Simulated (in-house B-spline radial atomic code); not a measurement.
# Sg⁴⁶⁺: binding energies from hole states

How tightly is each shell of Sg⁴⁶⁺ bound, and how much do the other electrons relax when one leaves?

Program: in-house B-spline radial atomic code version 1. Level of theory: Dirac-Hartree-Fock, average of configuration, Fermi nucleus, basis-set limit. These are calculated values, not measurements, unless marked.

### Step 1. What is computed

```
element       : seaborgium (Z = 106)
charge        : +46
electrons     : 60
configuration : [Kr] 4d10 4f14
Hamiltonian   : Dirac-Coulomb
nucleus       : Fermi, rms radius 5.967 fm
```

The outer shells:

[Kr] 4d10 4f14
```
[Kr] core
4d [↑↓][↑↓][↑↓][↑↓][↑↓]
4f [↑↓][↑↓][↑↓][↑↓][↑↓][↑↓][↑↓]
```

The configuration is taken from the isoelectronic series, and need not be the lowest at this charge.

Input settings:

```ini
Z = 106
electrons = 60.0
configuration = [Kr] 4d10 4f14
hamiltonian = dirac
method = hf
spin_polarised = False
nucleus = fermi
rms_radius = 5.966643181944908
mass_number = 269
atomic_mass = 269.128495
speed_of_light = 137.035999084
```

From the earlier run of the reference: total energy -39522.514639 hartree. Levels, eight at most:

| orbital | occupation | energy (eV) | <r> (bohr) |
| --- | --- | --- | --- |
| 3d5/2 | 6 | -7101.75 | 0.1179 |
| 4s1/2 | 2 | -4150.51 | 0.2500 |
| 4p1/2 | 2 | -3928.06 | 0.2459 |
| 4p3/2 | 4 | -3367.23 | 0.2826 |
| 4d3/2 | 4 | -3022.40 | 0.2734 |
| 4d5/2 | 6 | -2924.24 | 0.2836 |
| 4f5/2 | 6 | -2477.17 | 0.2611 |
| 4f7/2 | 8 | -2448.61 | 0.2658 |

### Step 2. The 1s hole

The settings differ from step 1 so:

```diff
@@ -1,4 +1,4 @@
 Z = 106
-electrons = 60.0
-configuration = [Kr] 4d10 4f14
+electrons = 59.0
+configuration = 1s1 2s2 2p6 3s2 3p6 3d10 4s2 4p6 4d10 4f14
 hamiltonian = dirac
```

Results of the run (chosen fields of its result record, rounded):

```text
{
  "status": "converged",
  "iterations": 9,
  "energy [hartree]": {"total": -33354.8497406, "kinetic": 44050.3999847, "nuclear": -86346.2046446, "coulomb": 9383.17461971, "exact_exchange": -442.219700466},
  "breit [hartree]": {"gaunt": 37.7681, "retardation": -4.906382, "frequency_dependence": -1.088408},
  "qed [hartree]": {"self_energy": 41.77838, "uehling": -12.97867, "wichmann_kroll": 0.790618},
  "recoil [hartree]": 0.0391402,
  "total_with_corrections [hartree]": -33293.4469662,
  "orbitals [hartree, bohr; first row names the columns]": [
    ["name", "occ", "eps", "<r>"],
    ["1s1/2", 1.0, -6253.8429, 0.010859],
    ["2s1/2", 2.0, -1306.1112, 0.044288],
    ["2p1/2", 2.0, -1276.894, 0.034777],
    ["2p3/2", 4.0, -972.71125, 0.047089],
    ["3s1/2", 2.0, -397.7534, 0.11612],
    ["3p1/2", 2.0, -382.15469, 0.10759],
    ["3p3/2", 4.0, -308.44148, 0.12925],
    ["3d3/2", 4.0, -282.16901, 0.11044],
    ["3d5/2", 6.0, -268.67339, 0.11657],
    ["4s1/2", 2.0, -157.1801, 0.24716],
    ["4p1/2", 2.0, -149.39703, 0.24227],
    ["4p3/2", 4.0, -127.91005, 0.27887],
    ["4d3/2", 4.0, -115.11081, 0.26939],
    ["4d5/2", 6.0, -111.31595, 0.27956],
    ["4f5/2", 6.0, -94.617548, 0.25697],
    ["4f7/2", 8.0, -93.507424, 0.26167]
  ],
  "sum_r [bohr^k]": {"-1": 814.9053, "1": 10.94739, "2": 2.882501},
  "energy_minus_base [hartree]": 6167.6649,
  "energy_minus_base_with_corrections [hartree]": 6122.56315
}
```

Run time: 0.7 s. Hardware: 1 thread, shared host.

energy_minus_base is the energy less that of the reference run.

### Step 3. The 2s hole

The settings differ from step 2 so:

```diff
@@ -2,3 +2,3 @@
 electrons = 59.0
-configuration = 1s1 2s2 2p6 3s2 3p6 3d10 4s2 4p6 4d10 4f14
+configuration = 1s2 2s1 2p6 3s2 3p6 3d10 4s2 4p6 4d10 4f14
 hamiltonian = dirac
```

Result record:

```text
{
  "status": "converged",
  "iterations": 8,
  "energy [hartree]": {"total": -38242.3376276, "kinetic": 51279.1770392, "nuclear": -98604.8990933, "coulomb": 9584.3749649, "exact_exchange": -500.990538397},
  "breit [hartree]": {"gaunt": 65.87997, "retardation": -6.729859, "frequency_dependence": -2.043845},
  "qed [hartree]": {"self_energy": 60.61656, "uehling": -19.31851, "wichmann_kroll": 1.184282},
  "recoil [hartree]": 0.04017687,
  "total_with_corrections [hartree]": -38142.7088501,
  "orbitals [hartree, bohr; first row names the columns]": [
    ["name", "occ", "eps", "<r>"],
    ["1s1/2", 2.0, -6195.221, 0.010876],
    ["2s1/2", 1.0, -1298.9129, 0.044639],
    ["2p1/2", 2.0, -1261.8912, 0.035118],
    ["2p3/2", 4.0, -965.5694, 0.047354],
    ["3s1/2", 2.0, -395.76297, 0.1165],
    ["3p1/2", 2.0, -379.56947, 0.10821],
    ["3p3/2", 4.0, -307.25555, 0.12967],
    ["3d3/2", 4.0, -281.87858, 0.11065],
    ["3d5/2", 6.0, -268.51579, 0.11672],
    ["4s1/2", 2.0, -156.63295, 0.24791],
    ["4p1/2", 2.0, -148.6896, 0.24332],
    ["4p3/2", 4.0, -127.5749, 0.27956],
    ["4d3/2", 4.0, -115.0167, 0.26968],
    ["4d5/2", 6.0, -111.2611, 0.27976],
    ["4f5/2", 6.0, -94.683383, 0.2568],
    ["4f7/2", 8.0, -93.570491, 0.2615]
  ],
  "sum_r [bohr^k]": {"-1": 930.7041, "1": 10.92788, "2": 2.885682},
  "energy_minus_base [hartree]": 1280.17701,
  "energy_minus_base_with_corrections [hartree]": 1273.30126
}
```

Wall time 0.66 s (1 thread, shared host).

### Step 4. The 2p1/2 hole

In configurations, a minus sign after the shell means j = l − 1/2 and a plus sign j = l + 1/2; the count of electrons follows.

The settings differ from step 3 so:

```diff
@@ -2,3 +2,3 @@
 electrons = 59.0
-configuration = 1s2 2s1 2p6 3s2 3p6 3d10 4s2 4p6 4d10 4f14
+configuration = 1s2 2s2 2p-1 2p+4 3s2 3p6 3d10 4s2 4p6 4d10 4f14
 hamiltonian = dirac
```

Result record:

```text
{
  "status": "converged",
  "iterations": 9,
  "energy [hartree]": {"total": -38279.7633799, "kinetic": 51327.0514983, "nuclear": -98652.9499384, "coulomb": 9548.49060743, "exact_exchange": -502.355547271},
  "breit [hartree]": {"gaunt": 63.02773, "retardation": -6.530376, "frequency_dependence": -2.029702},
  "qed [hartree]": {"self_energy": 64.08776, "uehling": -20.42966, "wichmann_kroll": 1.241184},
  "recoil [hartree]": 0.04519244,
  "total_with_corrections [hartree]": -38180.351249,
  "orbitals [hartree, bohr; first row names the columns]": [
    ["name", "occ", "eps", "<r>"],
    ["1s1/2", 2.0, -6203.0736, 0.010867],
    ["2s1/2", 2.0, -1299.0648, 0.044493],
    ["2p1/2", 1.0, -1267.0223, 0.035223],
    ["2p3/2", 4.0, -968.56527, 0.047272],
    ["3s1/2", 2.0, -396.45852, 0.11643],
    ["3p1/2", 2.0, -379.49813, 0.1081],
    ["3p3/2", 4.0, -307.65473, 0.12954],
    ["3d3/2", 4.0, -281.83753, 0.11064],
    ["3d5/2", 6.0, -268.68449, 0.11663],
    ["4s1/2", 2.0, -156.81234, 0.24768],
    ["4p1/2", 2.0, -148.68717, 0.24329],
    ["4p3/2", 4.0, -127.68467, 0.27934],
    ["4d3/2", 4.0, -115.00976, 0.26968],
    ["4d5/2", 6.0, -111.31058, 0.27962],
    ["4f5/2", 6.0, -94.665953, 0.25685],
    ["4f7/2", 8.0, -93.555361, 0.26153]
  ],
  "sum_r [bohr^k]": {"-1": 931.19, "1": 10.93361, "2": 2.885005},
  "energy_minus_base [hartree]": 1242.75126,
  "energy_minus_base_with_corrections [hartree]": 1235.65886
}
```

Run time: 0.74 s. Hardware: 1 thread, shared host.

### Step 5. The 2p3/2 hole

The settings differ from step 4 so:

```diff
@@ -2,3 +2,3 @@
 electrons = 59.0
-configuration = 1s2 2s2 2p-1 2p+4 3s2 3p6 3d10 4s2 4p6 4d10 4f14
+configuration = 1s2 2s2 2p-2 2p+3 3s2 3p6 3d10 4s2 4p6 4d10 4f14
 hamiltonian = dirac
```

Result record:

```text
{
  "status": "converged",
  "iterations": 9,
  "energy [hartree]": {"total": -38572.930279, "kinetic": 52585.8758334, "nuclear": -100249.036186, "coulomb": 9598.95806407, "exact_exchange": -508.727990192},
  "breit [hartree]": {"gaunt": 66.08084, "retardation": -6.509011, "frequency_dependence": -1.552358},
  "qed [hartree]": {"self_energy": 64.43804, "uehling": -20.75496, "wichmann_kroll": 1.265097},
  "recoil [hartree]": 0.04310135,
  "total_with_corrections [hartree]": -38469.9195279,
  "orbitals [hartree, bohr; first row names the columns]": [
    ["name", "occ", "eps", "<r>"],
    ["1s1/2", 2.0, -6192.5231, 0.010873],
    ["2s1/2", 2.0, -1296.247, 0.04455],
    ["2p1/2", 2.0, -1262.0566, 0.035142],
    ["2p3/2", 3.0, -966.46379, 0.047527],
    ["3s1/2", 2.0, -395.96703, 0.11655],
    ["3p1/2", 2.0, -379.45446, 0.10824],
    ["3p3/2", 4.0, -307.0529, 0.12961],
    ["3d3/2", 4.0, -281.89194, 0.11065],
    ["3d5/2", 6.0, -268.34869, 0.1168],
    ["4s1/2", 2.0, -156.67853, 0.24787],
    ["4p1/2", 2.0, -148.65905, 0.24337],
    ["4p3/2", 4.0, -127.52349, 0.27964],
    ["4d3/2", 4.0, -115.02295, 0.26967],
    ["4d5/2", 6.0, -111.2227, 0.27986],
    ["4f5/2", 6.0, -94.690432, 0.25679],
    ["4f7/2", 8.0, -93.575148, 0.26149]
  ],
  "sum_r [bohr^k]": {"-1": 946.2533, "1": 10.92669, "2": 2.886105},
  "energy_minus_base [hartree]": 949.584361,
  "energy_minus_base_with_corrections [hartree]": 946.090585
}
```

It took 0.7 s on 1 thread, shared host.

### Step 6. The 3s hole

The settings differ from step 5 so:

```diff
@@ -2,3 +2,3 @@
 electrons = 59.0
-configuration = 1s2 2s2 2p-2 2p+3 3s2 3p6 3d10 4s2 4p6 4d10 4f14
+configuration = 1s2 2s2 2p6 3s1 3p6 3d10 4s2 4p6 4d10 4f14
 hamiltonian = dirac
```

Result record:

```text
{
  "status": "converged",
  "iterations": 8,
  "energy [hartree]": {"total": -39134.9836936, "kinetic": 52907.750652, "nuclear": -101250.068179, "coulomb": 9727.19934757, "exact_exchange": -519.865514114},
  "breit [hartree]": {"gaunt": 69.25551, "retardation": -7.057034, "frequency_dependence": -1.988455},
  "qed [hartree]": {"self_energy": 63.83874, "uehling": -20.3814, "wichmann_kroll": 1.244725},
  "recoil [hartree]": 0.04150309,
  "total_with_corrections [hartree]": -39030.0301066,
  "orbitals [hartree, bohr; first row names the columns]": [
    ["name", "occ", "eps", "<r>"],
    ["1s1/2", 2.0, -6180.5995, 0.010876],
    ["2s1/2", 2.0, -1289.4037, 0.044673],
    ["2p1/2", 2.0, -1252.926, 0.035244],
    ["2p3/2", 4.0, -958.9263, 0.047515],
    ["3s1/2", 1.0, -394.44495, 0.11721],
    ["3p1/2", 2.0, -376.65164, 0.10874],
    ["3p3/2", 4.0, -305.14387, 0.13032],
    ["3d3/2", 4.0, -279.8023, 0.11136],
    ["3d5/2", 6.0, -266.75138, 0.1174],
    ["4s1/2", 2.0, -156.15182, 0.24838],
    ["4p1/2", 2.0, -148.1609, 0.24414],
    ["4p3/2", 4.0, -127.16659, 0.28039],
    ["4d3/2", 4.0, -114.63324, 0.27064],
    ["4d5/2", 6.0, -110.93495, 0.28064],
    ["4f5/2", 6.0, -94.672919, 0.25716],
    ["4f7/2", 8.0, -93.571628, 0.26179]
  ],
  "sum_r [bohr^k]": {"-1": 955.6867, "1": 10.88772, "2": 2.887358},
  "energy_minus_base [hartree]": 387.530946,
  "energy_minus_base_with_corrections [hartree]": 385.980006
}
```

Wall time 0.68 s (1 thread, shared host).

### Step 7. The 3p1/2 hole

The settings differ from step 6 so:

```diff
@@ -2,3 +2,3 @@
 electrons = 59.0
-configuration = 1s2 2s2 2p6 3s1 3p6 3d10 4s2 4p6 4d10 4f14
+configuration = 1s2 2s2 2p6 3s2 3p-1 3p+4 3d10 4s2 4p6 4d10 4f14
 hamiltonian = dirac
```

Result record:

```text
{
  "status": "converged",
  "iterations": 8,
  "energy [hartree]": {"total": -39152.2622629, "kinetic": 52931.5779154, "nuclear": -101277.948145, "coulomb": 9714.61219082, "exact_exchange": -520.504224358},
  "breit [hartree]": {"gaunt": 68.68141, "retardation": -7.022454, "frequency_dependence": -2.013476},
  "qed [hartree]": {"self_energy": 64.62526, "uehling": -20.64062, "wichmann_kroll": 1.257602},
  "recoil [hartree]": 0.04274783,
  "total_with_corrections [hartree]": -39047.3317987,
  "orbitals [hartree, bohr; first row names the columns]": [
    ["name", "occ", "eps", "<r>"],
    ["1s1/2", 2.0, -6182.1809, 0.010875],
    ["2s1/2", 2.0, -1290.4153, 0.044632],
    ["2p1/2", 2.0, -1253.1597, 0.035272],
    ["2p3/2", 4.0, -959.61576, 0.047505],
    ["3s1/2", 2.0, -393.86047, 0.11694],
    ["3p1/2", 1.0, -377.72059, 0.10901],
    ["3p3/2", 4.0, -305.75209, 0.1302],
    ["3d3/2", 4.0, -279.59615, 0.11132],
    ["3d5/2", 6.0, -267.09045, 0.11733],
    ["4s1/2", 2.0, -156.30488, 0.24841],
    ["4p1/2", 2.0, -148.0617, 0.24398],
    ["4p3/2", 4.0, -127.23688, 0.28027],
    ["4d3/2", 4.0, -114.65, 0.27057],
    ["4d5/2", 6.0, -110.97709, 0.28053],
    ["4f5/2", 6.0, -94.643881, 0.25723],
    ["4f7/2", 8.0, -93.59947, 0.26165]
  ],
  "sum_r [bohr^k]": {"-1": 955.9576, "1": 10.89243, "2": 2.887515},
  "energy_minus_base [hartree]": 370.252377,
  "energy_minus_base_with_corrections [hartree]": 368.678314
}
```

Wall time 0.7 s (1 thread, shared host).

Radial density 4πr²n(r) and radial functions P(r) = rR(r):

```csv
r (bohr),4πr²n,3p3/2,4f7/2
0.000971,49.85,0.0187,0.0000
0.00140,73.12,0.0359,0.0000
0.00201,102.2,0.0677,0.0000
0.00290,135.3,0.1268,0.0000
0.00417,164.4,0.2311,0.0000
0.00600,179.4,0.4089,0.0001
0.00863,172.5,0.6905,0.0005
0.0124,154.0,1.0877,0.0018
0.0179,155.7,1.5490,0.0067
0.0257,191.3,1.8464,0.0230
0.0370,208.6,1.5733,0.0738
0.0533,175.9,0.3271,0.2135
0.0767,183.0,-1.6273,0.5341
0.110,193.3,-2.9669,1.0991
0.159,137.3,-2.5188,1.7851
0.229,153.2,-1.0654,2.0817
0.329,96.36,-0.2006,1.5977
0.474,15.04,-0.0133,0.6914
0.682,0.3937,-0.0003,0.1313
0.982,0.0008971,0.0000,0.0073
```

On the record's full grid the radial density has clear maxima near r = 0.0060, 0.037, 0.092, 0.23 bohr.

### Step 8. The 3p3/2 hole

The settings differ from step 7 so:

```diff
@@ -2,3 +2,3 @@
 electrons = 59.0
-configuration = 1s2 2s2 2p6 3s2 3p-1 3p+4 3d10 4s2 4p6 4d10 4f14
+configuration = 1s2 2s2 2p6 3s2 3p-2 3p+3 3d10 4s2 4p6 4d10 4f14
 hamiltonian = dirac
```

Result record:

```text
{
  "status": "converged",
  "iterations": 8,
  "energy [hartree]": {"total": -39223.0949069, "kinetic": 53237.8598028, "nuclear": -101680.081367, "coulomb": 9742.09780824, "exact_exchange": -522.971150815},
  "breit [hartree]": {"gaunt": 69.34447, "retardation": -7.023393, "frequency_dependence": -1.875638},
  "qed [hartree]": {"self_energy": 64.71479, "uehling": -20.73029, "wichmann_kroll": 1.26406},
  "recoil [hartree]": 0.04213337,
  "total_with_corrections [hartree]": -39117.3587696,
  "orbitals [hartree, bohr; first row names the columns]": [
    ["name", "occ", "eps", "<r>"],
    ["1s1/2", 2.0, -6179.5069, 0.010876],
    ["2s1/2", 2.0, -1289.108, 0.044649],
    ["2p1/2", 2.0, -1252.3312, 0.035247],
    ["2p3/2", 4.0, -958.21269, 0.047559],
    ["3s1/2", 2.0, -393.35693, 0.11699],
    ["3p1/2", 2.0, -376.75276, 0.10879],
    ["3p3/2", 3.0, -305.41784, 0.13069],
    ["3d3/2", 4.0, -279.56022, 0.11144],
    ["3d5/2", 6.0, -266.31654, 0.11746],
    ["4s1/2", 2.0, -156.20098, 0.24859],
    ["4p1/2", 2.0, -148.1142, 0.24424],
    ["4p3/2", 4.0, -127.09291, 0.2802],
    ["4d3/2", 4.0, -114.58546, 0.27077],
    ["4d5/2", 6.0, -110.87815, 0.28082],
    ["4f5/2", 6.0, -94.649745, 0.2573],
    ["4f7/2", 8.0, -93.512625, 0.26206]
  ],
  "sum_r [bohr^k]": {"-1": 959.753, "1": 10.88065, "2": 2.886779},
  "energy_minus_base [hartree]": 299.419733,
  "energy_minus_base_with_corrections [hartree]": 298.651343
}
```

It took 0.69 s on 1 thread, shared host.

### Step 9. The 3d3/2 hole

The settings differ from step 8 so:

```diff
@@ -2,3 +2,3 @@
 electrons = 59.0
-configuration = 1s2 2s2 2p6 3s2 3p-2 3p+3 3d10 4s2 4p6 4d10 4f14
+configuration = 1s2 2s2 2p6 3s2 3p6 3d-3 3d+6 4s2 4p6 4d10 4f14
 hamiltonian = dirac
```

Result record:

```text
{
  "status": "converged",
  "iterations": 8,
  "energy [hartree]": {"total": -39249.43262, "kinetic": 53269.3809227, "nuclear": -101720.490239, "coulomb": 9725.36342404, "exact_exchange": -523.686727845},
  "breit [hartree]": {"gaunt": 69.52352, "retardation": -7.085102, "frequency_dependence": -1.973491},
  "qed [hartree]": {"self_energy": 64.87896, "uehling": -20.73197, "wichmann_kroll": 1.264351},
  "recoil [hartree]": 0.04249988,
  "total_with_corrections [hartree]": -39143.5138483,
  "orbitals [hartree, bohr; first row names the columns]": [
    ["name", "occ", "eps", "<r>"],
    ["1s1/2", 2.0, -6179.4221, 0.010877],
    ["2s1/2", 2.0, -1289.915, 0.04465],
    ["2p1/2", 2.0, -1252.7035, 0.035247],
    ["2p3/2", 4.0, -959.24176, 0.047525],
    ["3s1/2", 2.0, -394.21293, 0.11693],
    ["3p1/2", 2.0, -376.79539, 0.10875],
    ["3p3/2", 4.0, -305.76126, 0.13021],
    ["3d3/2", 3.0, -280.10432, 0.11182],
    ["3d5/2", 6.0, -267.14484, 0.11732],
    ["4s1/2", 2.0, -156.30859, 0.24842],
    ["4p1/2", 2.0, -148.16313, 0.24414],
    ["4p3/2", 4.0, -127.22735, 0.2803],
    ["4d3/2", 4.0, -114.58864, 0.27027],
    ["4d5/2", 6.0, -110.98629, 0.28052],
    ["4f5/2", 6.0, -94.584857, 0.25744],
    ["4f7/2", 8.0, -93.603708, 0.26164]
  ],
  "sum_r [bohr^k]": {"-1": 960.1342, "1": 10.89149, "2": 2.887839},
  "energy_minus_base [hartree]": 273.082019,
  "energy_minus_base_with_corrections [hartree]": 272.496264
}
```

It took 0.66 s on 1 thread, shared host.

### Step 10. Binding energies

| hole | ΔSCF (eV) | with Breit, QED, recoil (eV) | −ε of the parent (eV) | −ε less ΔSCF (eV) |
| --- | --- | --- | --- | --- |
| 1s | 167830.7 | 166603.4 | 167927.2 | 96.52 |
| 2s | 34835.4 | 34648.3 | 34884.3 | 48.91 |
| 2p1/2 | 33817.0 | 33624.0 | 33872.8 | 55.86 |
| 2p3/2 | 25839.5 | 25744.4 | 25885.8 | 46.34 |
| 3s | 10545.3 | 10503.1 | 10566.3 | 21.06 |
| 3p1/2 | 10075.1 | 10032.2 | 10098.0 | 22.92 |
| 3p3/2 | 8147.63 | 8126.72 | 8165.86 | 18.23 |
| 3d3/2 | 7430.94 | 7415.00 | 7452.94 | 22.00 |

**Reading.** Relaxation of the remaining electrons brings each binding energy under −ε, by 96.5 eV for 1s and 22.00 eV for 3d3/2. The difference of the 1s and 2p3/2 holes gives a Kα1 line at 140859.0 eV for this charge state (with Breit, QED and recoil). The spin-orbit splitting of the 2p hole is 7879.55 eV with those corrections. Values are for the free ion, measured from the vacuum level.
